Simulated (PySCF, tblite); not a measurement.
# C₅H₂Br₂O₂: geometry, infrared bands and NMR shifts

Aim: predict the infrared bands and NMR shifts of C₅H₂Br₂O₂ (`O=C(Br)c1occc1Br`).

The runs use tblite 0.8.0 and PySCF 2.14.0, with density-fitted response routines of our own; the level of theory stands in each step. All values are computed, except where a source is named. Atoms count from 0, in the outputs and in this text.

### Step 1. The starting structure

11 atoms, charge 0, multiplicity 1; geometry from: force field or distance geometry start.

Bonds of the start (Å): O0–C1 1.28, C1–Br2 1.91, C1–C3 1.46, C3–O4 1.32, O4–C5 1.32, C5–C6 1.39, C6–C7 1.40, C7–Br8 1.90, C7–C3 1.39, C5–H9 1.08, C6–H10 1.08.

### Step 2. Optimising the geometry with GFN2-xTB

What the job is given:

```
{"job": {"kind": "relax", "xc": "GFN2-xTB", "basis": "xTB"}, "charge": 0, "multiplicity": 1}
O      2.595800     0.286500     0.800400
C      1.908400    -0.607800     0.187200
Br     2.717500    -2.248700    -0.376500
C      0.501300    -0.287000    -0.022000
O     -0.367800    -1.087300    -0.607600
C     -1.561200    -0.522500    -0.653500
C     -1.479200     0.718400    -0.043200
C     -0.155300     0.870600     0.375500
Br     0.588300     2.365100     1.282300
H     -2.473500    -0.930000    -1.075600
H     -2.268900     1.445300     0.107100
```

Started as:

```console
$ OMP_NUM_THREADS=1 python probes_run.py task.json out
```

The driver reads the jobs from task.json and runs them one after another.

**Question.** This job is followed by: GFN2-xTB harmonic vibrations, gas phase; GIAO PBE0/pcSseg-1 NMR shielding, non-relativistic, gas phase. Predict these results of the whole session: strongest single infrared mode (GFN2-xTB); zero-point energy (GFN2-xTB); ¹³C shifts against TMS (PBE0/pcSseg-1); ¹H shifts against TMS (PBE0/pcSseg-1); ¹⁷O shifts against H2O (PBE0/pcSseg-1); ⁷⁹Br shifts against HBr (PBE0/pcSseg-1).

As calculated:

| quantity | value |
| --- | --- |
| strongest single infrared mode (GFN2-xTB) | 1805 cm⁻¹, 344 km/mol |
| zero-point energy (GFN2-xTB) | 36.4 kcal/mol |
| ¹³C shifts against TMS (PBE0/pcSseg-1) | 169.1, 153.9, 148.2, 140.3, 126.5 ppm |
| ¹H shifts against TMS (PBE0/pcSseg-1) | 7.78, 6.97 ppm |
| ¹⁷O shifts against H2O (PBE0/pcSseg-1) | 577.9, 319.9 ppm |
| ⁷⁹Br shifts against HBr (PBE0/pcSseg-1) | 1002, 519 ppm |

Over 29 steps the energy fell by 0.569 eV; of the close pairs, O0–C1 changed most, 1.284 to 1.187 Å. All 27 modes are real, so the xTB geometry is a minimum. The strongest single mode, at 1805 cm⁻¹, moves mainly C1 and O0. GFN2-xTB is a fitted tight-binding method: band positions and strengths are rough. Its intensities can rank the bands wrongly. C1, C7 stand next to heavy halogen, whose spin-orbit shielding this run leaves out, so the computed shift lies too far downfield, most of all for carbon beside Br or I. At PBE0/pcSseg-1: The largest span, 1998 ppm, is at Br2, where the paramagnetic term is -1502 ppm. NICS(1)zz of -23 ppm above the planar ring from C3 marks a diatropic (aromatic) ring current. Spin-orbit coupling is left out, which matters for shieldings and couplings at and beside the heavy atoms.

Wall time with 11 atoms in the input: PBE0/pcSseg-1 NMR shielding in PySCF, 33 s, on one thread of Arm Neoverse V2. Time covers all that its run computed. The hosts were shared with other jobs, which can slow a run.
